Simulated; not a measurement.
# A Zn vacancy in rutile ZnF2, 71 atoms, charge −2, part 4 of 4

PAW.

## 5. HSE06 on the same atoms

File in.yaml:

```yaml
crystal:
  lattice:
    - [9.434236, 0.000000, 0.000000]
    - [0.000000, 9.434236, 0.000000]
    - [0.000000, 0.000000, 9.385863]
  atoms:
    - { symbol: Zn, position: [0.999716, 0.000064, 0.000803] }
    - { symbol: Zn, position: [0.997428, 0.997516, 0.327887] }
    - { symbol: Zn, position: [0.994645, 0.994727, 0.672050] }
    - { symbol: Zn, position: [0.003109, 0.500052, 0.000914] }
    - { symbol: Zn, position: [0.000367, 0.502227, 0.334036] }
    - { symbol: Zn, position: [0.999674, 0.501795, 0.667859] }
    - { symbol: Zn, position: [0.499753, 0.003435, 0.000902] }
    - { symbol: Zn, position: [0.502060, 0.000500, 0.334063] }
    - { symbol: Zn, position: [0.501517, 0.999909, 0.667833] }
    - { symbol: Zn, position: [0.501634, 0.501858, 0.994946] }
    - { symbol: Zn, position: [0.459567, 0.458250, 0.542523] }
    - { symbol: Zn, position: [0.265877, 0.266130, 0.179214] }
    - { symbol: Zn, position: [0.232842, 0.233132, 0.502751] }
    - { symbol: Zn, position: [0.248931, 0.249248, 0.840806] }
    - { symbol: Zn, position: [0.255237, 0.746277, 0.165718] }
    - { symbol: Zn, position: [0.244766, 0.761968, 0.499773] }
    - { symbol: Zn, position: [0.255477, 0.746280, 0.834695] }
    - { symbol: Zn, position: [0.746247, 0.255492, 0.165701] }
    - { symbol: Zn, position: [0.761966, 0.245025, 0.499682] }
    - { symbol: Zn, position: [0.746119, 0.255889, 0.834643] }
    - { symbol: Zn, position: [0.747228, 0.747478, 0.167223] }
    - { symbol: Zn, position: [0.738479, 0.738652, 0.497435] }
    - { symbol: Zn, position: [0.744506, 0.744794, 0.828420] }
    - { symbol: F, position: [0.151583, 0.152459, 0.006842] }
    - { symbol: F, position: [0.149894, 0.150774, 0.326508] }
    - { symbol: F, position: [0.147252, 0.148147, 0.676011] }
    - { symbol: F, position: [0.141459, 0.659864, 0.998530] }
    - { symbol: F, position: [0.146407, 0.658503, 0.335347] }
    - { symbol: F, position: [0.147285, 0.656740, 0.664619] }
    - { symbol: F, position: [0.658910, 0.142587, 0.998468] }
    - { symbol: F, position: [0.657513, 0.147576, 0.335431] }
    - { symbol: F, position: [0.655404, 0.148885, 0.664236] }
    - { symbol: F, position: [0.654808, 0.656043, 0.997830] }
    - { symbol: F, position: [0.656881, 0.658542, 0.328065] }
    - { symbol: F, position: [0.653157, 0.654086, 0.665442] }
    - { symbol: F, position: [0.345955, 0.345143, 0.001930] }
    - { symbol: F, position: [0.348744, 0.348053, 0.365484] }
    - { symbol: F, position: [0.341938, 0.341809, 0.660974] }
    - { symbol: F, position: [0.342313, 0.862102, 0.999510] }
    - { symbol: F, position: [0.338920, 0.863676, 0.328612] }
    - { symbol: F, position: [0.338757, 0.862446, 0.671171] }
    - { symbol: F, position: [0.862562, 0.341866, 0.999373] }
    - { symbol: F, position: [0.864521, 0.338262, 0.328427] }
    - { symbol: F, position: [0.862897, 0.338413, 0.671145] }
    - { symbol: F, position: [0.847157, 0.846819, 0.998850] }
    - { symbol: F, position: [0.849977, 0.849368, 0.335328] }
    - { symbol: F, position: [0.847149, 0.846676, 0.663582] }
    - { symbol: F, position: [0.109155, 0.408585, 0.170597] }
    - { symbol: F, position: [0.096655, 0.399968, 0.502313] }
    - { symbol: F, position: [0.104967, 0.405802, 0.833395] }
    - { symbol: F, position: [0.097038, 0.898811, 0.165435] }
    - { symbol: F, position: [0.098337, 0.910665, 0.500496] }
    - { symbol: F, position: [0.097094, 0.899997, 0.834995] }
    - { symbol: F, position: [0.602021, 0.394188, 0.146526] }
    - { symbol: F, position: [0.639728, 0.405811, 0.494963] }
    - { symbol: F, position: [0.599728, 0.395952, 0.837521] }
    - { symbol: F, position: [0.595688, 0.904631, 0.165926] }
    - { symbol: F, position: [0.597187, 0.905307, 0.500492] }
    - { symbol: F, position: [0.595756, 0.902896, 0.833472] }
    - { symbol: F, position: [0.407724, 0.108771, 0.170716] }
    - { symbol: F, position: [0.399096, 0.096241, 0.502306] }
    - { symbol: F, position: [0.404928, 0.104639, 0.833339] }
    - { symbol: F, position: [0.392774, 0.600953, 0.146650] }
    - { symbol: F, position: [0.403678, 0.637695, 0.496001] }
    - { symbol: F, position: [0.394907, 0.599405, 0.838008] }
    - { symbol: F, position: [0.897854, 0.096518, 0.165465] }
    - { symbol: F, position: [0.909651, 0.097692, 0.500496] }
    - { symbol: F, position: [0.898917, 0.096664, 0.834842] }
    - { symbol: F, position: [0.903497, 0.595131, 0.166007] }
    - { symbol: F, position: [0.904406, 0.596747, 0.500389] }
    - { symbol: F, position: [0.901782, 0.595225, 0.833551] }
  symmetry: { detect: false }
kpoints:
  mp_grid: { grid: [1, 1, 1], shift: [0.25, 0.25, 0.25] }
hamiltonian:
  xc: hse06
total_charge: -2
scf:
  occupations: { method: fermi_dirac, width: 0.01 }
output:
  forces: true
  eigenvalues: true
  populations: true
  charged_corrections: { epsilon: 9 }
  eigenstates: { kpoints: [[0.25, 0.25, 0.25]], e_range: [-6.0, 6.0], localisation: true }
```

Launch:

```console
$ dft run in.yaml --threads 8 --pin off --max-ram 118750MiB --runs-dir r --events-out ev --progress --plain --backend cuda --devices 0, --max-vram 170GiB
```

Only the run's report was kept, not its log:

| item | value |
| --- | --- |
| plane waves | 16327 |
| k points | 1 |
| bands | 378 |
| electrons | 614 |
| SCF iterations | 16 |
| outer exchange loops | 2 |
| free energy (eV) | -115152.0291 |
| E at zero smearing (eV) | -115152.0291 |
| Fermi energy (eV) | 5.254 |
| largest force (eV/Å) | 0.091 on atom 11 |
| monopole term (eV) | 0.964 |

Wall time 16 s (1 × NVIDIA GB200 with 8 threads of Arm Neoverse-V2, shared host); peak host memory 3.3 GiB.

Top filled level 2.181 eV, lowest empty level 8.327 eV: 6.15 eV apart at the single k point (¼, ¼, ¼).

The states next to the gap (eigenstates.tsv), from the top filled level:

| level (eV) | spin | filling | atoms sharing it | main element | its share | largest atom |
| --- | --- | --- | --- | --- | --- | --- |
| -0.58 | both | 2.00 | 7.4 | F | 0.81 | F63 (0.24) |
| -0.53 | both | 2.00 | 17.1 | F | 0.66 | F34 (0.14) |
| 0.00 | both | 2.00 | 7.6 | F | 0.65 | Zn10 (0.24) |
| 6.15 | both | 0.00 | 65.2 | F | 0.59 | – |

## 6. Outcome

What follows sums up all 4 parts.

```
                   level         time  top filled to lowest empty (eV)
      PBEsol, relaxation  3.4 s (GPU)                             3.89
                   HSE06   16 s (GPU)                             6.46
HSE06, at the band's top   16 s (GPU)                             6.15
```

| quantity | value |
| --- | --- |
| relaxation | 4 recorded steps, 1.87 eV gained |
| largest shift | 0.22 Å (F63) |
| barrier forwards, backwards | 0.97, 0.97 eV |
| jump | Zn by 2.98 Å |
| band iterations | 24 |
| top less start by HSE06 | 0.99 eV |

The relaxation lowers the energy by 1.87 eV; the largest shift is 0.22 Å (F63). The PBEsol barrier is 0.97 eV forwards and 0.97 eV back, about 38 times kT at 300 K, without charge corrections. The cell's size and k points aren't converged for it. The top is a first-order saddle. On the same two geometries HSE06 gives 0.99 eV. At the same k points, PBEsol gives a spacing 2.57 eV smaller than the 6.46 eV of HSE06. In a defect cell this spacing can involve defect levels, so it need not be the gap.
